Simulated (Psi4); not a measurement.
# HgCl2 (SMILES [Cl][Hg][Cl]) at HF/def2-TZVPD (core potential, sweep point 4)

What is the vertical electron affinity of HgCl2 at HF/def2-TZVPD (core potential, sweep point 4)? Input form: a Python script.

The calculation is run with Psi4 1.11.

## Step 1: Starting point

The species is HgCl2 (3 atoms), meant as a singlet with charge 0. SMILES: `[Cl][Hg][Cl]`. Geometry: a GFN2-xTB relaxation, a rough one for these elements and not checked as a minimum.

Bond lengths: Hg1–Cl2 2.300 Å, Hg1–Cl3 2.303 Å. Angles: Cl2–Hg1–Cl3 179.5°.

## Step 2: A single-point energy at HF/def2-TZVPD (core potential, sweep point 4)

The input, calc.py:

```python
import psi4

psi4.set_memory(1600000000)
psi4.set_num_threads(1)
psi4.core.set_output_file('cl2hg.out', False)

molecule = psi4.geometry("""
0 1
Hg    -0.006080    -0.003510     0.000820
Cl    -0.014700    -0.020320     2.301100
Cl     0.020780     0.023830    -2.301920
symmetry c1
""")

psi4.set_options({
    'basis': 'def2-TZVPD',
    'reference': 'rhf',
    'puream': True,
    'scf_type': 'pk',
})

result, w = psi4.energy('scf', return_wfn=True)
print(f'total energy {result:.8f} hartree = {result * 27.211386:.5f} eV')
for k, v in sorted(psi4.core.scalar_variables().items()):
    print(f'{k:45s} {v:18.10f}')
```

The run is started by

```sh
$ python calc.py
```

cl2hg.out:

```text
[...]
    !!!  WARNING: ECP capability is in beta. Please check occupations closely.  !!!
[...]
  Running in c1 symmetry.
[...]
  Nuclear repulsion =  189.558138752732077
[...]
  Multiplicity = 1
[...]
  Nalpha       = 27
  Nbeta        = 27
[...]
    Number of basis functions: 138
[...]
   @RHF iter   1: -1071.53973516281940   -9.08411e-01   2.66293e-03 ADIIS/DIIS
[...]
   @RHF iter   8: -1071.62205674631718   -7.18433e-08   4.52073e-07 DIIS
[...]
    Orbital Energies [Eh]
    ---------------------
    Doubly Occupied:
       1A   -104.828636     2A   -104.828375     3A    -10.555758
       4A    -10.555470     5A     -8.022443     6A     -8.022152
       7A     -8.021296     8A     -8.021296     9A     -8.021010
      10A     -8.021010    11A     -5.156690    12A     -3.149261
      13A     -3.145824    14A     -3.145824    15A     -1.082724
      16A     -1.063152    17A     -0.728316    18A     -0.728315
      19A     -0.726617    20A     -0.713396    21A     -0.713396
      22A     -0.512079    23A     -0.480519    24A     -0.469215
      25A     -0.469213    26A     -0.446664    27A     -0.446664
[...]
  @RHF Final Energy: -1071.62205674631718
   => Energetics <=
    Nuclear Repulsion Energy =            189.5581387527320771
    One-Electron Energy =               -1918.2097381709427282
    Two-Electron Energy =                 657.0295426718935232
    Total Energy =                      -1071.6220567463171847
[...]
 Multipole Moments:
 ------------------------------------------------------------------------------------
     Multipole            Electronic (a.u.)      Nuclear  (a.u.)        Total (a.u.)
 ------------------------------------------------------------------------------------
 L = 1.  Multiply by 2.5417464519 to convert [e a0] to [Debye]
 Dipole X            :          0.4142781           -0.4002024            0.0140757
 Dipole Y            :          0.0516368           -0.0467449            0.0048919
 Dipole Z            :         -0.0000000            0.0000000           -0.0000000
 Magnitude           :                                                    0.0149016
[...]
```

On the terminal:

```text
total energy -1071.62205675 hartree = -29160.32143 eV
CURRENT ENERGY                                  -1071.6220567463
CURRENT REFERENCE ENERGY                        -1071.6220567463
DD SOLVATION ENERGY                                 0.0000000000
HF KINETIC ENERGY                                 970.2171772211
HF POTENTIAL ENERGY                             -2041.8392339674
HF TOTAL ENERGY                                 -1071.6220567463
HF VIRIAL RATIO                                     2.1045177120
NUCLEAR REPULSION ENERGY                          189.5581387527
ONE-ELECTRON ENERGY                             -1918.2097381709
PCM POLARIZATION ENERGY                             0.0000000000
PE ENERGY                                           0.0000000000
SCF ITERATION ENERGY                            -1071.6220567463
SCF ITERATIONS                                      8.0000000000
SCF TOTAL ENERGY                                -1071.6220567463
TWO-ELECTRON ENERGY                               657.0295426719
```

It took 6 s on 1 thread of Intel Xeon Platinum 8375C at 2.90GHz (Ice Lake), shared host; peak memory 0.89 GiB.

## Step 3: The doublet anion

The input, calc.py:

```python
import psi4

psi4.set_memory('1600 MB')
psi4.set_num_threads(1)
psi4.core.set_output_file('run.log', False)

molecule = psi4.geometry("""
-1 2
Hg    -0.006080    -0.003510     0.000820
Cl    -0.014700    -0.020320     2.301100
Cl     0.020780     0.023830    -2.301920
symmetry c1
""")

options = {'basis': 'def2-TZVPD', 'reference': 'uhf', 'puream': True, 'scf_type': 'pk', 'maxiter': 150}
psi4.set_options(options)

e = psi4.energy('scf', molecule=molecule)
print('E =', round(e, 9))
for k, v in sorted(psi4.core.scalar_variables().items()):
    print(f'{k:45s} {v:18.10f}')
```

The run is started by

```sh
$ python calc.py
```

run.log:

```text
[...]
    !!!  WARNING: ECP capability is in beta. Please check occupations closely.  !!!
[...]
  Running in c1 symmetry.
[...]
  Nuclear repulsion =  189.558138752732077
[...]
  Multiplicity = 2
[...]
  Nalpha       = 28
  Nbeta        = 27
[...]
    Number of basis functions: 138
[...]
   @UHF iter   1: -1071.51112995541712   -8.79806e-01   3.14995e-03 ADIIS/DIIS
[...]
   @UHF iter  12: -1071.61460544987199   -4.74137e-07   7.34247e-07 DIIS
[...]
   @S^2 Observed:                7.599978510E-01
[...]
    Orbital Energies [Eh]
    ---------------------
    Alpha Occupied:
       1A   -104.611124     2A   -104.610806     3A    -10.341203
       4A    -10.340859     5A     -7.810997     6A     -7.810654
       7A     -7.805562     8A     -7.805562     9A     -7.805222
      10A     -7.805222    11A     -4.913597    12A     -2.910233
      13A     -2.900460    14A     -2.900456    15A     -0.888726
      16A     -0.871839    17A     -0.521909    18A     -0.488549
      19A     -0.488543    20A     -0.470331    21A     -0.470331
      22A     -0.313290    23A     -0.308568    24A     -0.270433
      25A     -0.270429    26A     -0.245790    27A     -0.245790
      28A     -0.016800
    Alpha Virtual:
[...]
  @UHF Final Energy: -1071.61460544987199
   => Energetics <=
    Nuclear Repulsion Energy =            189.5581387527320771
    One-Electron Energy =               -1930.1978707334064893
    Two-Electron Energy =                 669.0251265308024813
    Total Energy =                      -1071.6146054498719877
  UHF NO Occupations:
  HONO-2 :   26  A 1.9992410
  HONO-1 :   27  A 1.9970449
[...]
 Multipole Moments:
 ------------------------------------------------------------------------------------
     Multipole            Electronic (a.u.)      Nuclear  (a.u.)        Total (a.u.)
 ------------------------------------------------------------------------------------
 L = 1.  Multiply by 2.5417464519 to convert [e a0] to [Debye]
 Dipole X            :          0.3631419           -0.4002024           -0.0370605
 Dipole Y            :          0.0550092           -0.0467449            0.0082644
 Dipole Z            :         -0.0000001            0.0000000           -0.0000001
 Magnitude           :                                                    0.0379708
[...]
```

Standard output:

```text
E = -1071.61460545
CURRENT ENERGY                                  -1071.6146054499
CURRENT REFERENCE ENERGY                        -1071.6146054499
DD SOLVATION ENERGY                                 0.0000000000
HF KINETIC ENERGY                                 970.7279607345
HF POTENTIAL ENERGY                             -2042.3425661844
HF TOTAL ENERGY                                 -1071.6146054499
HF VIRIAL RATIO                                     2.1039288542
NUCLEAR REPULSION ENERGY                          189.5581387527
ONE-ELECTRON ENERGY                             -1930.1978707334
PCM POLARIZATION ENERGY                             0.0000000000
PE ENERGY                                           0.0000000000
SCF ITERATION ENERGY                            -1071.6146054499
SCF ITERATIONS                                     12.0000000000
SCF TOTAL ENERGY                                -1071.6146054499
TWO-ELECTRON ENERGY                               669.0251265308
```

Run time: 8.1 s. Hardware: 1 thread of Intel Xeon Platinum 8375C at 2.90GHz (Ice Lake), shared host; peak memory 0.9 GiB.

## Step 4: Summary of results

At HF/def2-TZVPD (core potential, sweep point 4):

| quantity | value |
| --- | --- |
| singlet HgCl2: total energy | -1071.62206 Eh |
| singlet HgCl2: dipole moment | 0.04 D |
| singlet HgCl2: HOMO energy | -12.15 eV |
| singlet HgCl2: LUMO energy | 0.79 eV |
| singlet HgCl2: HOMO–LUMO gap | 12.95 eV |
| doublet anion: total energy | -1071.61461 Eh |
| doublet anion: HOMO energy (highest over α and β) | -0.46 eV |
| doublet anion: LUMO energy (lowest over α and β) | 4.81 eV |
| doublet anion: ⟨S²⟩ | 0.760 |
| vertical electron affinity (to the doublet anion) | -0.203 eV |

In words: The anion lies 0.20 eV (4.7 kcal/mol) above the neutral: the electron isn't bound at this level, and such a value depends on the basis. Hartree–Fock misses the correlation that binds many anions.
